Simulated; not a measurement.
# C2H5BClFS: geometry optimisation in Python

Wanted for C2H5BClFS: a geometry optimisation.

Program: the Python package of the program. Level of theory: r2SCAN/cc-pVDZ. These are calculated values, not measurements.

## Step 1: Starting point

Bond lengths: F1–C2 1.395 Å, C2–S3 1.844 Å, C2–B4 1.657 Å, B4–C5 1.524 Å, C5–Cl6 1.781 Å, C2–H7 1.118 Å, S3–H8 1.444 Å, B4–H9 1.167 Å, C5–H10 1.148 Å, C5–H11 1.089 Å. Angles (14 of 16 angles, heavy atoms first): F1–C2–S3 110.4°, F1–C2–B4 106.7°, S3–C2–B4 111.4°, C2–B4–C5 121.6°, B4–C5–Cl6 111.7°, F1–C2–H7 110.6°, S3–C2–H7 110.3°, B4–C2–H7 107.3°, C2–S3–H8 91.0°, C2–B4–H9 114.2°, C5–B4–H9 124.2°, B4–C5–H10 108.5°, B4–C5–H11 108.2°, Cl6–C5–H10 109.4°.

c2h5bclfs.xyz, read by the script:

```xyz
11

F    -1.47690   -0.63770    1.77510
C    -1.13060   -0.06560    0.55050
S    -2.38080   -0.49460   -0.73570
B     0.36840   -0.65240    0.15710
C     1.55940    0.27470   -0.05360
Cl    1.29510    1.38370   -1.42250
H    -1.03910    1.04420    0.64630
H    -1.72350    0.36160   -1.69500
H     0.42600   -1.81650    0.09920
H     1.72110    0.88460    0.90590
H     2.44640   -0.33890   -0.20680
```

## Step 2: The code

run_opt.py reads:

```python
'''Relax the C2H5BClFS molecule.'''

import itertools

import dft
from ase.data import atomic_numbers, covalent_radii
import numpy as np


def main() -> None:
    geometry = dft.Crystal.molecule_from_extxyz('c2h5bclfs.xyz')

    calc = geometry.calculation().basis(gaussian='cc-pVDZ').functional('r2scan')
    symbols = [site.symbol for site in geometry.cartesian_sites]
    start = np.array([site.position_ang for site in geometry.cartesian_sites], dtype=float)
    def progress(event):
        if event['event'] == 'relax_step':
            row = event['data']
            print(f'step {row["step"]:3d}  E = {row["lagrangian_ev"]:.6f} eV  largest force component {row["allowed_force_max_ev_ang"]:.4f} eV/A')


    data = calc.relax(force_tolerance=0.01).session().plan().execute(on_event=progress).report
    end = np.array(data['positions_ang'])

    print(f'E = {data["free_energy_ev"]:.6f} eV = {data["free_energy_ev"] / 27.211386246:.7f} Ha')
    print('converged:', data['converged'], ' doubts:', data['published_state_doubts'] or 'none')

    # pairs closer than 1.2 times the sum of covalent radii, before or after
    radius = [covalent_radii[atomic_numbers[s]] for s in symbols]
    span = lambda where, i, j: np.linalg.norm(where[i] - where[j])
    bonded = [(i, j) for i, j in itertools.combinations(range(len(symbols)), 2) if min(span(start, i, j), span(end, i, j)) < 1.2 * (radius[i] + radius[j])]
    print('pair        before    after (A)')
    for i, j in bonded:
        print(f'{symbols[i]}{i}-{symbols[j]}{j}'.ljust(10), f'{span(start, i, j):8.4f} {span(end, i, j):8.4f}')

    charges = data['charge_distribution']
    dipole = np.array(charges['dipole_moment_e_ang']) * 4.803205
    print('dipole (D): {:.3f} {:.3f} {:.3f}, length {:.3f}'.format(*dipole, np.linalg.norm(dipole)))
    print('atom  Mulliken   Lowdin')
    for symbol, m, l in zip(symbols, charges['mulliken_charges_e'], charges['lowdin_charges_e']):
        print(f'{symbol:4s} {m:9.3f} {l:8.3f}')


if __name__ == '__main__':
    main()
```

## Step 3: The input behind the calls

The engine receives this input:

```yaml
crystal:
  periodic: [false, false, false]
  atoms:
    - { symbol: F, position_ang: [-1.4769, -0.6377, 1.7751] }
    - { symbol: C, position_ang: [-1.1306, -0.0656, 0.5505] }
    - { symbol: S, position_ang: [-2.3808, -0.4946, -0.7357] }
    - { symbol: B, position_ang: [0.3684, -0.6524, 0.1571] }
    - { symbol: C, position_ang: [1.5594, 0.2747, -0.0536] }
    - { symbol: Cl, position_ang: [1.2951, 1.3837, -1.4225] }
    - { symbol: H, position_ang: [-1.0391, 1.0442, 0.6463] }
    - { symbol: H, position_ang: [-1.7235, 0.3616, -1.695] }
    - { symbol: H, position_ang: [0.426, -1.8165, 0.0992] }
    - { symbol: H, position_ang: [1.7211, 0.8846, 0.9059] }
    - { symbol: H, position_ang: [2.4464, -0.3389, -0.2068] }
basis:
  gaussian:
    orbitals: cc-pVDZ
hamiltonian:
  xc: r2scan
relax:
  f_tol: 0.01
```

## Step 4: The run

Run with:

```sh
python run_opt.py
```

Output:

```text
step   1  E = -28901.471558 eV  largest force component 3.0051 eV/A
step   2  E = -28901.878532 eV  largest force component 1.1615 eV/A
step   3  E = -28902.025604 eV  largest force component 0.7971 eV/A
step   4  E = -28902.172084 eV  largest force component 0.8291 eV/A
step   5  E = -28902.315828 eV  largest force component 0.6449 eV/A
step   6  E = -28902.462425 eV  largest force component 0.3704 eV/A
step   7  E = -28902.521481 eV  largest force component 0.2448 eV/A
step   8  E = -28902.540419 eV  largest force component 0.2076 eV/A
step   9  E = -28902.546657 eV  largest force component 0.1140 eV/A
step  10  E = -28902.547801 eV  largest force component 0.0340 eV/A
step  11  E = -28902.547922 eV  largest force component 0.0180 eV/A
step  12  E = -28902.547953 eV  largest force component 0.0065 eV/A
E = -28902.547961 eV = -1062.1490467 Ha
converged: True  doubts: none
pair        before    after (A)
F0-C1        1.3953   1.3570
C1-S2        1.8443   1.9475
C1-B3        1.6571   1.5477
C1-H6        1.1177   1.0988
S2-B3        2.8948   2.0868
S2-H7        1.4441   1.3636
B3-C4        1.5239   1.5863
B3-H8        1.1670   1.2071
C4-Cl5       1.7815   1.8319
C4-H9        1.1484   1.1026
C4-H10       1.0894   1.0996
dipole (D): 0.099 0.137 -0.631, length 0.653
atom  Mulliken   Lowdin
F       -0.185    0.186
C        0.143   -0.111
S       -0.017    0.537
B       -0.002   -0.764
C       -0.136   -0.074
Cl      -0.182    0.157
H        0.067    0.007
H        0.131   -0.017
H        0.001    0.020
H        0.091    0.033
H        0.087    0.024
```

Run time: 2.2 min. Hardware: 1 thread of Arm Neoverse V2, shared host; peak memory 0.28 GiB.

## Step 5: Size and end state of the run

The report of the run holds:

| item | value |
| --- | --- |
| SCF cycles in all | 118 |
| orbitals | 117 |
| total energy (eV) | -28902.54796 |

## Step 6: Path of the relaxation

The steps of the relaxation:

```csv
step,energy from step 1 (eV),largest force component (eV/Å)
1,0.0000,3.0051
2,-0.4070,1.1615
3,-0.5540,0.7971
4,-0.7005,0.8291
5,-0.8443,0.6449
6,-0.9909,0.3704
7,-1.0499,0.2448
8,-1.0689,0.2076
9,-1.0751,0.1140
10,-1.0762,0.0340
11,-1.0764,0.0180
12,-1.0764,0.0065
```

Step 1 is the start.

Before: Bond lengths: F1–C2 1.395 Å, C2–S3 1.844 Å, C2–B4 1.657 Å, B4–C5 1.524 Å, C5–Cl6 1.781 Å, C2–H7 1.118 Å, S3–H8 1.444 Å, B4–H9 1.167 Å, C5–H10 1.148 Å, C5–H11 1.089 Å. Angles (14 of 16 angles, heavy atoms first): F1–C2–S3 110.4°, F1–C2–B4 106.7°, S3–C2–B4 111.4°, C2–B4–C5 121.6°, B4–C5–Cl6 111.7°, F1–C2–H7 110.6°, S3–C2–H7 110.3°, B4–C2–H7 107.3°, C2–S3–H8 91.0°, C2–B4–H9 114.2°, C5–B4–H9 124.2°, B4–C5–H10 108.5°, B4–C5–H11 108.2°, Cl6–C5–H10 109.4°.

After: Bond lengths: F1–C2 1.357 Å, C2–S3 1.948 Å, C2–B4 1.548 Å, S3–B4 2.087 Å, B4–C5 1.586 Å, C5–Cl6 1.832 Å, C2–H7 1.099 Å, S3–H8 1.364 Å, B4–H9 1.207 Å, C5–H10 1.103 Å, C5–H11 1.100 Å. Angles (14 of 21 angles, heavy atoms first): F1–C2–S3 109.7°, F1–C2–B4 120.9°, S3–C2–B4 72.3°, C2–S3–B4 45.0°, C2–B4–S3 62.8°, C2–B4–C5 122.7°, S3–B4–C5 113.6°, B4–C5–Cl6 114.2°, F1–C2–H7 110.9°, S3–C2–H7 107.1°, B4–C2–H7 125.1°, C2–S3–H8 93.0°, B4–S3–H8 94.4°, C2–B4–H9 117.0°.

## Step 7: Results

| quantity | value |
| --- | --- |
| total energy | -28902.5480 eV |
| dipole moment | 0.65 D |
| moves of the relaxation | 11 |
| energy gained | 1.076 eV |
| last largest force component | 0.0065 eV/Å |

**Reading.** The relaxation took 11 moves; the largest shift is 1.024 Å, of atom 3 (S). So large a move can change the bonding: the results belong to the relaxed structure. Notes:
- The end point is the stationary point reached from this start; no frequency run checks that it is a minimum, and the basis set is modest.
- The Löwdin charges here are taken after orthogonalising the functions within each atom; they differ from plain Löwdin charges, and their signs can be unphysical.
- The bonding changed during the relaxation, so the end is another isomer than the start names.
